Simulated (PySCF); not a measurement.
# C₅H₆F₃P: runs on many settings

Aim: see how C₅H₆F₃P (`CC#CP(C)C(F)(F)F`) answers to the choice of functional, basis, grid and SCF options, and what happens with inputs that are wrong on purpose.

The runs use PySCF 2.14.0, with density-fitted response routines of our own; the level of theory stands in each step. All values are computed, except where a source is named. Atoms count from 0, in the outputs and in this text.

## Step 1: The starting structure

15 atoms, charge 0, multiplicity 1; geometry from: GFN2-xTB.

Bonds of the start (Å): C0–C1 1.44, C1–C2 1.21, C2–P3 1.76, P3–C4 1.85, P3–C5 1.90, C5–F6 1.34, C5–F7 1.34, C5–F8 1.34, C0–H9 1.09, C0–H10 1.09, C0–H11 1.09, C4–H12 1.09, C4–H13 1.09, C4–H14 1.09.

## Step 2: NMR shieldings: PBE0/pcSseg-1

Job settings and geometry (Å):

```
{"job": {"kind": "nmr", "xc": "PBE0", "basis": "pcSseg-1"}, "charge": 0, "multiplicity": 1}
C      2.205056    -1.995628     0.696345
C      1.410921    -1.005295     0.014143
C      0.699043    -0.193529    -0.521922
P     -0.172619     1.052552    -1.404591
C     -1.785236     0.184142    -1.652333
C     -0.714037     1.971516     0.161947
F      0.320045     2.590310     0.746738
F     -1.273738     1.187601     1.098567
F     -1.623570     2.917200    -0.131516
H      3.131826    -2.167383     0.149615
H      1.653427    -2.932588     0.768113
H      2.443363    -1.646031     1.700356
H     -2.102107    -0.327691    -0.744255
H     -1.660757    -0.541115    -2.454560
H     -2.536031     0.913929    -1.954214
```

Method: GIAO PBE0/pcSseg-1 NMR shielding, non-relativistic, gas phase.

Run with:

```sh
> OMP_NUM_THREADS=1 python probes_run.py task.json out
```

The driver reads the jobs from task.json and runs them one after another.

Log:

```text
coarse grid: 14032 points
cycle   1  E = -834.0350437504  dE =  1.292e+00  |g| = 9.280e-01  |ddm| = 3.988e+00
cycle   2  E = -833.8687991902  dE =  1.662e-01  |g| = 1.390e+00  |ddm| = 1.724e+00
cycle   3  E = -834.1919831699  dE = -3.232e-01  |g| = 8.612e-02  |ddm| = 1.108e+00
cycle   4  E = -834.1925806783  dE = -5.975e-04  |g| = 6.969e-02  |ddm| = 1.204e-01
cycle   5  E = -834.1935669409  dE = -9.863e-04  |g| = 2.654e-02  |ddm| = 6.735e-02
cycle   6  E = -834.1937372630  dE = -1.703e-04  |g| = 4.549e-03  |ddm| = 2.352e-02
cycle   7  E = -834.1937424634  dE = -5.200e-06  |g| = 9.541e-04  |ddm| = 6.077e-03
final grid: 135016 points
cycle   8  E = -834.2676433329  dE = -4.255e-05  |g| = 8.723e-03  |ddm| = 3.881e-02
cycle   9  E = -834.2676357503  dE =  7.583e-06  |g| = 1.088e-02  |ddm| = 1.549e-02
cycle  10  E = -834.2676603398  dE = -2.459e-05  |g| = 1.183e-03  |ddm| = 8.644e-03
cycle  11  E = -834.2676605914  dE = -2.516e-07  |g| = 5.077e-04  |ddm| = 1.343e-03
cycle  12  E = -834.2676606443  dE = -5.291e-08  |g| = 2.126e-04  |ddm| = 5.226e-04
cycle  13  E = -834.2676606543  dE = -9.983e-09  |g| = 3.176e-05  |ddm| = 1.939e-04
cycle  14  E = -834.2676606545  dE = -2.185e-10  |g| = 9.806e-06  |ddm| = 4.926e-05
converged SCF energy = -834.2676606545

GIAO shielding tensors (ppm)
atom      isotropic    diamagn.    paramagn.     s11        s22        s33       span
  0 C      180.852     254.674     -73.822    172.338    172.736    197.483     25.146
  1 C       72.612     273.370    -200.758    -21.446     -6.396    245.678    267.124
  2 C      108.247     272.985    -164.739     18.185     29.162    277.393    259.208
  3 P      377.602     964.828    -587.226    269.946    400.493    462.368    192.422
  4 C      174.051     252.035     -77.984    160.128    172.483    189.542     29.414
  5 C       45.548     246.510    -200.962     35.691     45.087     55.866     20.175
  6 F      240.828     474.230    -233.402    157.450    238.203    326.831    169.380
  7 F      248.063     477.895    -229.832    165.977    244.646    333.565    167.588
  8 F      249.444     470.822    -221.378    163.328    253.077    331.927    168.599
  9 H       29.545      26.971       2.574     24.327     27.658     36.650     12.323
 10 H       29.519      30.438      -0.919     24.348     27.910     36.299     11.951
 11 H       29.472      30.730      -1.258     24.290     28.143     35.983     11.693
 12 H       29.561      31.307      -1.745     25.232     28.977     34.475      9.243
 13 H       30.335      29.257       1.078     26.186     27.481     37.338     11.153
 14 H       30.408      28.302       2.106     25.551     27.926     37.746     12.195
```

Run time: 29 s. Hardware: 1 thread of AMD EPYC 9R14, shared host; peak memory 0.84 GiB.

Shifts follow as δ = σ(reference) − σ, with reference shieldings (ppm) from runs at the same level and on the same kind of geometry: 1H TMS 31.72, 13C TMS 186.9, 19F CFCl3 170.9, 31P H3PO4 318.4. The references are single molecules in the gas phase, so shifts against H2O, NH3, PH3, H3PO4 or CFCl3 are not on the usual liquid scales and can be off by tens of ppm. Atoms listed in one row are averaged.

| atoms | environment | σ (ppm) | δ (ppm) | δ scaled to CDCl3 |
| --- | --- | --- | --- | --- |
| C5 | CF3 carbon | 45.5 | 141.4 | 136.1 |
| C1 | alkyne carbon | 72.6 | 114.3 | 109.7 |
| C2 | alkyne carbon | 108.2 | 78.7 | 74.9 |
| C4 | methyl carbon bonded to P | 174.1 | 12.9 | 10.7 |
| C0 | propargylic methyl carbon | 180.9 | 6.1 | 4.0 |
| H9, H10, H11 | hydrogen on a propargylic methyl carbon | 29.51 | 2.21 | 2.18 |
| H12, H13, H14 | hydrogen on a methyl carbon bonded to P | 30.10 | 1.62 | 1.63 |
| P3 | phosphorus bonded to 3 C | 377.6 | -59.2 | – |
| F6, F7, F8 | fluorine of a CF3 group | 246.1 | -75.2 | – |

The scaled column applies a straight-line fit of computed shieldings to shifts measured in CDCl3; 19F shifts take a fit of their own (root-mean-square error 0.16 ppm for H, 1.9 ppm for C).

The run also stored atomic charges by several schemes (e):

| atoms | Mulliken | IAO | Hirshfeld | ESP fit |
| --- | --- | --- | --- | --- |
| C0 | -0.17 | -0.44 | -0.09 | -0.53 |
| C1 | -0.32 | 0.01 | -0.02 | 0.12 |
| C2 | -0.25 | -0.34 | -0.15 | -0.14 |
| P3 | 0.45 | 0.56 | 0.17 | -0.07 |
| C4 | -0.47 | -0.61 | -0.16 | -0.31 |
| C5 | 0.62 | 0.63 | 0.21 | 0.43 |
| F6, F7, F8 | -0.27 | -0.28 | -0.10 | -0.15 |

Mayer bond orders: C0–C1 1.20, C1–C2 2.78, C2–P3 0.85, P3–C4 1.01, P3–C5 0.89, C5–F6 0.99, C5–F7 0.97, C5–F8 0.97.

The fields below are evaluated on a grid from the run's orbitals.

Frontier orbitals at PBE0/pcSseg-1, with the share of their density that lies nearest to each atom:

| orbital | energy (eV) | lies on |
| --- | --- | --- |
| HOMO | -7.21 | P3 38 %; C1 24 %; C2 17 % |
| LUMO | -0.32 | P3 29 %; C1 21 %; C2 16 % |

ELF in a plane through or near 7 of the atoms.

Ten even steps from '0' (0.00) to '9' (1.00):
```
0000000000000000000000000000
0000000000000000000000000000
0000000000000000000000000000
0000000000000013542000000000
0000000000000258882011000000
0000000000000278571164100000
0000013100010035763787200000
0000036401344002415777300000
0000036524677513985476200000
0001477486185574672011000000
0002799384372485574110000000
0000356345687643886899500000
0000011102565301623999800000
0000000000121003997799400000
0000000000000008999311000000
0000000000000008999200000000
0000000000000001773000000000
0000000000000000000000000000
0000000000000000000000000000
0000000000000000000000000000
```
The map spans 12.7 Å across and 10.2 Å up, centred on the molecule. Atoms in the plane (x, y in Å): C1 (-1.7, -0.1), C2 (-0.5, -0.1), C5 (1.6, 1.4), F6 (1.1, 2.5), F8 (3.0, 1.5), H13 (1.5, -2.4), H14 (2.9, -1.3).

On the surface of density 0.002 e/bohr³ the electrostatic potential runs from -0.74 V near F7 to 1.07 V near H10.

## Step 3: Excited states and response: PBE0/def2-SVPD

Same as in step 2 but for these lines:

```diff
@@ -1,2 +1,2 @@
-{"job": {"kind": "nmr", "xc": "PBE0", "basis": "pcSseg-1"}, "charge": 0, "multiplicity": 1}
+{"job": {"kind": "uv", "xc": "PBE0", "basis": "def2-SVPD", "nstates": 6, "ntriplets": 2}, "charge": 0, "multiplicity": 1}
 C      2.205056    -1.995628     0.696345
```

Method: TDDFT PBE0/def2-SVPD, vertical, gas phase, core orbitals frozen in the response.

Log:

```text
coarse grid: 14032 points
cycle   1  E = -833.6270983496  dE =  1.228e+00  |g| = 8.692e-01  |ddm| = 7.152e+00
cycle   2  E = -833.4733400971  dE =  1.538e-01  |g| = 1.296e+00  |ddm| = 2.628e+00
cycle   3  E = -833.7735102859  dE = -3.002e-01  |g| = 8.103e-02  |ddm| = 1.463e+00
cycle   4  E = -833.7742551897  dE = -7.449e-04  |g| = 5.960e-02  |ddm| = 2.223e-01
cycle   5  E = -833.7749533119  dE = -6.981e-04  |g| = 2.606e-02  |ddm| = 1.103e-01
cycle   6  E = -833.7751237598  dE = -1.704e-04  |g| = 4.216e-03  |ddm| = 4.528e-02
cycle   7  E = -833.7751282996  dE = -4.540e-06  |g| = 9.265e-04  |ddm| = 1.118e-02
final grid: 135016 points
cycle   8  E = -833.8801244159  dE = -3.499e-05  |g| = 8.862e-03  |ddm| = 1.120e-01
cycle   9  E = -833.8801160460  dE =  8.370e-06  |g| = 1.104e-02  |ddm| = 2.690e-02
cycle  10  E = -833.8801421992  dE = -2.615e-05  |g| = 1.205e-03  |ddm| = 1.403e-02
cycle  11  E = -833.8801424874  dE = -2.883e-07  |g| = 4.307e-04  |ddm| = 2.263e-03
cycle  12  E = -833.8801425266  dE = -3.920e-08  |g| = 1.765e-04  |ddm| = 8.205e-04
cycle  13  E = -833.8801425338  dE = -7.209e-09  |g| = 3.373e-05  |ddm| = 2.984e-04
cycle  14  E = -833.8801425341  dE = -2.781e-10  |g| = 9.671e-06  |ddm| = 8.480e-05
converged SCF energy = -833.8801425341

Static polarisability (au): isotropic 89.266, principal 69.812 78.297 119.689

Singlet excitations
state   eV       nm        f      main configurations
  1   5.3155    233.3   0.01376   H->L 0.92
  2   5.9673    207.8   0.02107   H->L+1 0.58, H-1->L 0.37
  3   6.4328    192.7   0.01285   H-1->L+1 0.85
  4   6.6872    185.4   0.00460   H->L+2 0.90
  5   6.8477    181.1   0.28852   H-1->L 0.33, H->L+1 0.27, H->L+4 0.15
  6   6.9994    177.1   0.06197   H-2->L 0.68, H->L+3 0.12

Triplet excitations (Tamm-Dancoff, eV): 4.6367 4.8383
```

Wall time 39 s (1 thread of AMD EPYC 9R14, shared host); peak memory 0.98 GiB.

The orbitals next to the gap, with their largest atomic shares:

| orbital | eV | atoms |
| --- | --- | --- |
| HOMO−3 | -10.22 | P3 21 %, F6 17 %, C4 16 % |
| HOMO−2 | -8.94 | C2 29 %, P3 28 %, C1 18 % |
| HOMO−1 | -8.05 | C2 38 %, C1 34 %, C0 7 % |
| HOMO | -7.21 | P3 35 %, C2 21 %, C1 21 % |
| LUMO | -0.38 | P3 28 %, C2 17 %, C1 17 % |
| LUMO+1 | 0.11 | P3 30 %, C2 17 %, C1 17 % |
| LUMO+2 | 0.57 | C0 30 %, C1 19 %, H11 10 % |

With each of the 6 states as a Gaussian band of 0.4 eV half-width at 1/e, the curve within the window shown has maxima at 181 nm (ε 14,000) L/(mol cm). Beyond the last state computed it falls off for lack of states. The curve at chosen wavelengths:

```
 nm  ε (L/mol/cm)
170          4716
174          9392
177         12569
181         14215
185         12334
189          8589
192          5870
196          3293
200          1946
203          1471
207          1173
211          1004
215           866
218           780
222           704
226           668
230           646
233           622
237           565
241           480
244           405
248           304
252           213
256           141
259            99
263            59
```

Leading natural transition orbitals of singlet state 5: the hole lies on P3 43 %; C1 19 %; C2 13 %; the particle on P3 37 %; F8 12 %; H14 10 %.

Leading natural transition orbitals of singlet state 1: the hole lies on C1, C2 about 28 % each; P3 27 %; the particle on C1 27 %; C2 21 %; P3 20 %.

Further results of this job:

| property | computed |
| --- | --- |
| dipole moment (D) | 3.10 |
| polarisability (Å³) | 13.23 |
| HOMO–LUMO gap (eV) | 6.83 |
| −ε(HOMO) (eV) | 7.21 |

## Step 4: Indirect couplings: BLYP/cc-pVDZ-PP

Same as in step 3 but for these lines:

```diff
@@ -1,2 +1,2 @@
-{"job": {"kind": "uv", "xc": "PBE0", "basis": "def2-SVPD", "nstates": 6, "ntriplets": 2}, "charge": 0, "multiplicity": 1}
+{"job": {"kind": "j", "xc": "BLYP", "basis": "cc-pVDZ-PP", "scf": {"max_cycle": 73}}, "charge": 2, "multiplicity": 1}
 C      2.205056    -1.995628     0.696345
```

With the program's defaults for keys left out, this is: BLYP/cc-pVDZ-PP.

Log:

```text
KeyError: 'Element c (Z=6) not found in basis cc-pVDZ-PP version 0'
```

Wall time 0.01 s (1 thread of AMD EPYC 9R14, shared host).

Why it failed: The basis cc-pVDZ-PP has no functions for an element of the molecule, so the input was refused before any integral. Besides, the charge was set to +2 in this input. The remedy is to choose a basis that covers all elements, and undo the other change.

(Continued in part 2 of 2.)
